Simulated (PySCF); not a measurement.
# C₆H₄N₂O: runs on many settings

Aim: see how C₆H₄N₂O (`N#CC1=CC/1=C/NC=O`) answers to the choice of functional, basis, grid and SCF options.

Computed with PySCF 2.14.0, with density-fitted response routines of our own, on a single molecule in the gas phase. Atoms are numbered from 0 throughout.

## 1. The molecule as given

13 atoms, charge 0, multiplicity 1; geometry from: GFN2-xTB.

Bonds of the start (Å): N0–C1 1.15, C1–C2 1.37, C2–C3 1.34, C3–C4 1.43, C4–C5 1.31, C5–N6 1.40, N6–C7 1.35, C7–O8 1.20, C4–C2 1.49, C3–H9 1.06, C5–H10 1.08, N6–H11 1.01, C7–H12 1.11.

## 2. Nuclear shieldings: PBE0/pcSseg-1

What the job is given:

```
{"job": {"kind": "nmr", "xc": "PBE0", "basis": "pcSseg-1"}, "charge": 0, "multiplicity": 1}
N      3.248576     1.506160    -1.468377
C      2.708827     0.725100    -0.816247
C      2.014853    -0.177123    -0.055243
C      1.940364    -1.229365     0.763446
C      0.685823    -0.639332     0.428532
C     -0.621711    -0.513969     0.455309
N     -1.316409     0.479191    -0.246302
C     -2.665644     0.586272    -0.202865
O     -3.399759    -0.134417     0.423268
H      2.463440    -1.986249     1.296628
H     -1.261484    -1.171247     1.023729
H     -0.774190     1.126742    -0.799218
H     -3.027075     1.428723    -0.820389
```

Method: GIAO PBE0/pcSseg-1 NMR shielding, non-relativistic, gas phase.

Run with:

```bash
$ OMP_NUM_THREADS=1 python probes_run.py task.json out
```

This one command runs all jobs of the session in turn.

Standard output:

```text
coarse grid: 12208 points
cycle   1  E = -414.8844647964  dE =  1.977e+00  |g| = 8.874e-01  |ddm| = 3.795e+00
cycle   2  E = -411.9738443644  dE =  2.911e+00  |g| = 2.784e+00  |ddm| = 3.109e+00
cycle   3  E = -414.9389464221  dE = -2.965e+00  |g| = 5.929e-01  |ddm| = 2.962e+00
cycle   4  E = -415.0407331365  dE = -1.018e-01  |g| = 2.362e-01  |ddm| = 7.869e-01
cycle   5  E = -415.0490693738  dE = -8.336e-03  |g| = 1.666e-01  |ddm| = 2.873e-01
cycle   6  E = -415.0539221423  dE = -4.853e-03  |g| = 7.100e-02  |ddm| = 1.731e-01
cycle   7  E = -415.0550298002  dE = -1.108e-03  |g| = 1.876e-02  |ddm| = 6.797e-02
cycle   8  E = -415.0551033920  dE = -7.359e-05  |g| = 4.749e-03  |ddm| = 1.736e-02
cycle   9  E = -415.0551085361  dE = -5.144e-06  |g| = 1.403e-03  |ddm| = 5.240e-03
final grid: 121928 points
cycle  10  E = -415.1163896063  dE = -1.849e-05  |g| = 1.020e-02  |ddm| = 4.622e-02
cycle  11  E = -415.1163403027  dE =  4.930e-05  |g| = 1.920e-02  |ddm| = 2.229e-02
cycle  12  E = -415.1164096446  dE = -6.934e-05  |g| = 1.887e-03  |ddm| = 1.545e-02
cycle  13  E = -415.1164103981  dE = -7.535e-07  |g| = 4.164e-04  |ddm| = 1.915e-03
cycle  14  E = -415.1164104359  dE = -3.783e-08  |g| = 1.150e-04  |ddm| = 4.741e-04
cycle  15  E = -415.1164104390  dE = -3.101e-09  |g| = 3.055e-05  |ddm| = 1.287e-04
cycle  16  E = -415.1164104392  dE = -1.997e-10  |g| = 1.161e-05  |ddm| = 3.679e-05
converged SCF energy = -415.1164104392

GIAO shielding tensors (ppm)
atom      isotropic    diamagn.    paramagn.     s11        s22        s33       span
  0 N     -105.681     340.695    -446.376   -227.597   -226.405    136.960    364.557
  1 C       72.582     260.580    -187.998    -43.652    -33.132    294.530    338.182
  2 C       64.157     254.157    -190.000    -50.680     47.359    195.793    246.474
  3 C       39.533     254.740    -215.206    -83.317     18.888    183.029    266.347
  4 C       84.582     245.660    -161.078      9.157     48.339    196.251    187.094
  5 C       89.563     253.641    -164.078      9.352     96.651    162.685    153.332
  6 N      116.754     329.260    -212.505     19.053    146.966    184.244    165.191
  7 C       29.402     242.122    -212.720    -67.407     61.239     94.374    161.781
  8 O      -97.502     399.840    -497.342   -425.022   -215.198    347.715    772.737
  9 H       23.537      32.577      -9.040     21.299     23.982     25.330      4.031
 10 H       24.289      31.145      -6.856     20.008     24.828     28.032      8.024
 11 H       26.036      36.399     -10.363     21.501     27.274     29.333      7.832
 12 H       23.505      25.586      -2.081     19.453     23.796     27.266      7.813
```

It took 47 s on 1 thread of Arm Neoverse N1, shared host; peak memory 0.76 GiB.

The references, computed at this level on geometries of the same kind, shield at (ppm): 1H TMS 31.72, 13C TMS 186.9, 15N NH3 267.7, 17O H2O 336.1. Their shielding less the atom's gives the shift. The references are single molecules in the gas phase, so shifts against H2O, NH3, PH3, H3PO4 or CFCl3 are not on the usual liquid scales and can be off by tens of ppm.

```tsv
atoms	environment	σ (ppm)	δ (ppm)	δ scaled to CDCl3
C7	amide carbonyl carbon	29.4	157.5	151.8
C3	alkene CH	39.5	147.4	141.9
C2	fully substituted alkene carbon	64.2	122.8	117.9
C1	nitrile carbon	72.6	114.3	109.7
C4	β carbon of an enol-ether or enamine type C=C	84.6	102.3	98.0
C5	alkene carbon bearing nitrogen	89.6	97.4	93.1
H12	hydrogen on an amide carbonyl carbon	23.50	8.21	7.85
H9	hydrogen on an alkene CH	23.54	8.18	7.82
H10	hydrogen on an alkene carbon bearing nitrogen	24.29	7.43	7.11
H11	hydrogen on an amide-type nitrogen	26.04	5.68	–
N0	nitrile nitrogen	-105.7	373.4	–
N6	amide-type nitrogen	116.8	151.0	–
O8	amide-type carbonyl oxygen	-97.5	433.6	–
```

The scaled column applies a straight-line fit of computed shieldings to shifts measured in CDCl3 (root-mean-square error 0.16 ppm for H, 1.9 ppm for C).

The run also stored atomic charges by several schemes (e):

```tsv
atoms	Mulliken	IAO	Hirshfeld	ESP fit
N0	-0.21	-0.20	-0.19	-0.42
C1	0.01	0.13	0.08	0.41
C2	0.06	-0.03	0.02	-0.05
C3	0.01	-0.05	0.03	-0.17
C4	0.03	-0.01	-0.02	0.05
C5	0.08	-0.13	-0.04	-0.19
N6	-0.47	-0.31	-0.09	-0.38
C7	0.41	0.30	0.13	0.46
O8	-0.43	-0.47	-0.28	-0.49
```

Mayer bond orders: N0–C1 2.94, C1–C2 1.05, C2–C3 1.52, C3–C4 0.92, C4–C5 1.80, C5–N6 0.97, N6–C7 1.16, C7–O8 1.91, C4–C2 0.77.

Ring of atoms C2, C3, C4: NICS(0) -24.8, NICS(1) -5.9, NICS(1)zz -7.2 ppm (means of both faces).

## 3. Excited states and response: PBE0/def2-SVPD

The job, as its differences from that of step 2:

```diff
@@ -1,2 +1,2 @@
-{"job": {"kind": "nmr", "xc": "PBE0", "basis": "pcSseg-1"}, "charge": 0, "multiplicity": 1}
+{"job": {"kind": "uv", "xc": "PBE0", "basis": "def2-SVPD", "nstates": 6, "ntriplets": 2}, "charge": 0, "multiplicity": 1}
 N      3.248576     1.506160    -1.468377
```

With the program's defaults for keys left out, this is: TDDFT PBE0/def2-SVPD, vertical, gas phase, core orbitals frozen in the response.

Standard output:

```text
coarse grid: 12208 points
cycle   1  E = -414.6547519339  dE =  1.897e+00  |g| = 8.523e-01  |ddm| = 8.154e+00
cycle   2  E = -411.7188772510  dE =  2.936e+00  |g| = 2.783e+00  |ddm| = 3.620e+00
cycle   3  E = -414.7100503853  dE = -2.991e+00  |g| = 5.682e-01  |ddm| = 3.476e+00
cycle   4  E = -414.8077654750  dE = -9.772e-02  |g| = 2.163e-01  |ddm| = 1.035e+00
cycle   5  E = -414.8142766987  dE = -6.511e-03  |g| = 1.609e-01  |ddm| = 4.328e-01
cycle   6  E = -414.8191242129  dE = -4.848e-03  |g| = 6.224e-02  |ddm| = 2.585e-01
cycle   7  E = -414.8199918706  dE = -8.677e-04  |g| = 1.691e-02  |ddm| = 1.064e-01
cycle   8  E = -414.8200541454  dE = -6.227e-05  |g| = 4.270e-03  |ddm| = 3.612e-02
cycle   9  E = -414.8200585268  dE = -4.381e-06  |g| = 1.242e-03  |ddm| = 9.252e-03
final grid: 121928 points
cycle  10  E = -414.8802907667  dE = -1.747e-05  |g| = 9.536e-03  |ddm| = 1.465e-01
cycle  11  E = -414.8802438416  dE =  4.693e-05  |g| = 1.823e-02  |ddm| = 3.574e-02
cycle  12  E = -414.8803091789  dE = -6.534e-05  |g| = 1.706e-03  |ddm| = 2.321e-02
cycle  13  E = -414.8803098550  dE = -6.761e-07  |g| = 3.811e-04  |ddm| = 3.864e-03
cycle  14  E = -414.8803098881  dE = -3.313e-08  |g| = 1.219e-04  |ddm| = 8.482e-04
cycle  15  E = -414.8803098906  dE = -2.508e-09  |g| = 7.421e-05  |ddm| = 2.384e-04
cycle  16  E = -414.8803098917  dE = -1.102e-09  |g| = 2.477e-05  |ddm| = 9.655e-05
cycle  17  E = -414.8803098919  dE = -1.387e-10  |g| = 4.936e-06  |ddm| = 4.300e-05
converged SCF energy = -414.8803098919

Static polarisability (au): isotropic 96.942, principal 48.474 91.522 150.830

Singlet excitations
state   eV       nm        f      main configurations
  1   2.7499    450.9   0.06685   H->L 0.98
  2   4.3130    287.5   0.00013   H-1->L 0.95
  3   4.6836    264.7   0.00015   H->L+1 0.96
  4   5.1305    241.7   0.00014   H-3->L 0.94
  5   5.4279    228.4   0.00004   H->L+3 0.98
  6   5.5724    222.5   0.56691   H->L+2 0.91

Triplet excitations (Tamm-Dancoff, eV): 1.8156 4.0086
```

It took 69 s on 1 thread of Arm Neoverse N1, shared host; peak memory 0.9 GiB.

The orbitals next to the gap, with their largest atomic shares:

```tsv
orbital	eV	atoms
HOMO−3	-9.65	N0 27 %, C1 17 %, C4 17 %
HOMO−2	-9.35	O8 31 %, N6 23 %, C5 11 %
HOMO−1	-7.84	O8 68 %, C7 14 %, H12 8 %
HOMO	-6.37	C5 22 %, C4 21 %, N6 19 %
LUMO	-2.76	C3 31 %, C2 24 %, N0 19 %
LUMO+1	-0.40	N0 34 %, C1 30 %, C2 13 %
LUMO+2	-0.18	C7 27 %, O8 17 %, C4 16 %
```

With each of the 6 states as a Gaussian band of 0.4 eV half-width at 1/e, the curve within the window shown has maxima at 451 nm (ε 2,700), 222 nm (ε 23,000) L/(mol cm). Beyond the last state computed it falls off for lack of states. The curve at chosen wavelengths:

nm, ε (L/mol/cm) and a bar:
```
      211      13080 ##################
      226      21837 ##############################
      240       8069 ###########
      255        969 #
      269         78 
      284         11 
      299          5 
      313          3 
      328          5 
      342         23 
      357        104 
      372        326 
      386        717 #
      401       1309 ##
      415       1907 ###
      430       2425 ###
      445       2686 ####
      459       2666 ####
      474       2416 ###
      488       2055 ###
      503       1625 ##
      518       1221 ##
      532        899 #
      547        627 #
      561        436 #
      576        290
```

Further results of this job:

```tsv
property	computed
dipole moment (D)	2.76
polarisability (Å³)	14.37
HOMO–LUMO gap (eV)	3.61
−ε(HOMO) (eV)	6.37
```

## 4. Indirect couplings: PW91/6-311G**

The job, as its differences from that of step 3:

```diff
@@ -1,2 +1,2 @@
-{"job": {"kind": "uv", "xc": "PBE0", "basis": "def2-SVPD", "nstates": 6, "ntriplets": 2}, "charge": 0, "multiplicity": 1}
+{"job": {"kind": "j", "xc": "PW91", "basis": "6-311G**"}, "charge": 0, "multiplicity": 1}
 N      3.248576     1.506160    -1.468377
```

With the program's defaults for keys left out, this is: PW91/6-311G** indirect spin-spin coupling, non-relativistic, gas phase.

Standard output:

```text
coarse grid: 12208 points
cycle   1  E = -415.3972145385  dE =  1.729e+00  |g| = 1.015e+00  |ddm| = 3.582e+00
cycle   2  E = -411.5623309265  dE =  3.835e+00  |g| = 3.210e+00  |ddm| = 3.832e+00
cycle   3  E = -415.3254748527  dE = -3.763e+00  |g| = 9.035e-01  |ddm| = 3.374e+00
cycle   4  E = -415.5880690051  dE = -2.626e-01  |g| = 3.087e-01  |ddm| = 1.240e+00
cycle   5  E = -415.5940328409  dE = -5.964e-03  |g| = 2.613e-01  |ddm| = 3.497e-01
cycle   6  E = -415.6055301247  dE = -1.150e-02  |g| = 1.379e-01  |ddm| = 2.894e-01
cycle   7  E = -415.6094542811  dE = -3.924e-03  |g| = 4.980e-02  |ddm| = 1.514e-01
cycle   8  E = -415.6098465628  dE = -3.923e-04  |g| = 2.278e-02  |ddm| = 6.049e-02
cycle   9  E = -415.6099404626  dE = -9.390e-05  |g| = 1.134e-02  |ddm| = 3.202e-02
cycle  10  E = -415.6099737549  dE = -3.329e-05  |g| = 5.010e-03  |ddm| = 1.410e-02
cycle  11  E = -415.6099789303  dE = -5.175e-06  |g| = 2.376e-03  |ddm| = 6.100e-03
final grid: 121928 points
cycle  12  E = -415.6044719498  dE = -2.709e-05  |g| = 1.206e-02  |ddm| = 5.266e-02
cycle  13  E = -415.6042695409  dE =  2.024e-04  |g| = 3.204e-02  |ddm| = 3.368e-02
cycle  14  E = -415.6044941498  dE = -2.246e-04  |g| = 5.368e-03  |ddm| = 2.976e-02
cycle  15  E = -415.6045005383  dE = -6.388e-06  |g| = 2.545e-03  |ddm| = 8.280e-03
cycle  16  E = -415.6045019853  dE = -1.447e-06  |g| = 7.625e-04  |ddm| = 2.884e-03
cycle  17  E = -415.6045020931  dE = -1.078e-07  |g| = 4.428e-04  |ddm| = 1.032e-03
cycle  18  E = -415.6045021402  dE = -4.706e-08  |g| = 7.740e-05  |ddm| = 4.175e-04
cycle  19  E = -415.6045021416  dE = -1.402e-09  |g| = 3.798e-05  |ddm| = 1.006e-04
cycle  20  E = -415.6045021419  dE = -2.958e-10  |g| = 1.488e-05  |ddm| = 4.409e-05
converged SCF energy = -415.6045021419

Indirect spin-spin couplings (Hz)
  i      j    bonds     total        FC       PSO       DSO        SD
  0 N    9 H    4     -0.192     0.015    -0.349     0.142         -
  1 C    9 H    3      1.155     1.172     0.287    -0.303         -
  1 C   10 H    4      1.260     1.318     0.201    -0.260         -
  1 C   11 H    5      0.200     0.113    -0.236     0.323         -
  1 C   12 H    6      0.263     0.271     0.043    -0.052         -
  2 C    9 H    2     -1.269    -0.543     0.009    -0.735         -
  2 C   10 H    3      8.938     9.534    -0.182    -0.414         -
  2 C   12 H    5      0.493     0.560     0.070    -0.137         -
  3 C    9 H    1    212.553   213.001    -1.201     0.753         -
  3 C   10 H    3      3.078     3.214     0.061    -0.198         -
  3 C   11 H    4     -0.231    -0.094     0.113    -0.250         -
  3 C   12 H    5      1.026     1.070     0.207    -0.251         -
  4 C    9 H    2      2.892     3.077     0.437    -0.622         -
  4 C   10 H    2      9.000    10.009    -0.705    -0.304         -
  4 C   11 H    3      2.913     3.234    -0.457     0.136         -
  4 C   12 H    4      0.346     0.310     0.329    -0.293         -
  5 C    9 H    3     -1.645    -1.402     0.098    -0.341         -
  5 C   10 H    1    162.710   161.303     0.294     1.113         -
  5 C   11 H    2      2.305     2.752    -0.006    -0.440         -
  5 C   12 H    3      4.705     4.899     0.331    -0.525         -
  6 N    9 H    4     -0.641    -0.638    -0.120     0.117         -
  6 N   10 H    2     -2.732    -2.822     0.028     0.062         -
  6 N   11 H    1    -78.531   -75.993    -2.083    -0.455         -
  6 N   12 H    2    -18.479   -18.926     0.368     0.079         -
  7 C   10 H    3      2.517     2.899    -0.422     0.040         -
  7 C   11 H    2      5.775     6.853    -0.595    -0.483         -
  7 C   12 H    1    166.437   165.468    -0.245     1.214         -
  8 O   11 H    3      0.909    -0.774     1.232     0.451         -
  8 O   12 H    2     -4.981    -6.799     1.417     0.401         -
  9 H   10 H    4      1.168     1.283     0.551    -0.666         -
  9 H   11 H    5     -0.382    -0.145     0.979    -1.216         -
 10 H   11 H    3      9.069     9.607     3.122    -3.660         -
 10 H   12 H    4     -1.137    -0.711     1.631    -2.057         -
 11 H   12 H    3      1.195     1.368    -0.197     0.024         -
```

Wall time 53 s (1 thread of Arm Neoverse N1, shared host); peak memory 0.73 GiB.

This basis has no tight s functions, so the Fermi-contact terms are rough.


```tsv
pair	bonds	J (Hz)	Fermi contact (Hz)	dihedral (°)
C3–H9	1	212.6	213.0	–
C7–H12	1	166.4	165.5	–
C5–H10	1	162.7	161.3	–
N6–H11	1	-78.5	-76.0	–
N6–H12	2	-18.5	-18.9	–
C4–H10	2	9.0	10.0	–
C7–H11	2	5.8	6.9	–
O8–H12	2	-5.0	-6.8	–
C4–H9	2	2.9	3.1	–
N6–H10	2	-2.7	-2.8	–
C5–H11	2	2.3	2.8	–
C2–H9	2	-1.3	-0.5	–
H10–H11	3	9.1	9.6	-180
C2–H10	3	8.9	9.5	180
C5–H12	3	4.7	4.9	-180
C3–H10	3	3.1	3.2	0
C4–H11	3	2.9	3.2	0
C7–H10	3	2.5	2.9	0
C5–H9	3	-1.6	-1.4	0
H11–H12	3	1.2	1.4	0
C1–H9	3	1.2	1.2	0
C1–H10	4	1.3	1.3	–
H9–H10	4	1.2	1.3	–
H10–H12	4	-1.1	-0.7	–
```

The spin-dipole term was not solved, so all couplings lack that part.

The response was solved for the nuclei of H alone, so couplings that need other nuclei can be missing.

Quadrupole couplings from the field gradients of the same density:

```tsv
atom	isotope	eQq/h (MHz)	η
O8	17O	9.014	0.08
N0	14N	-4.456	0.10
N6	14N	-3.945	0.14
```

Shifts (PBE0/pcSseg-1, scaled to CDCl3 for protons on carbon, raw for the others) and these couplings together give the proton spectrum at 500 MHz below.

1H NMR δ 7.85 (m, 1H), 7.82 (d, J = 1.2 Hz, 1H), 7.11 (m, 1H), 5.68 (br, 1H).

(Part 1 of 2 ends here.)
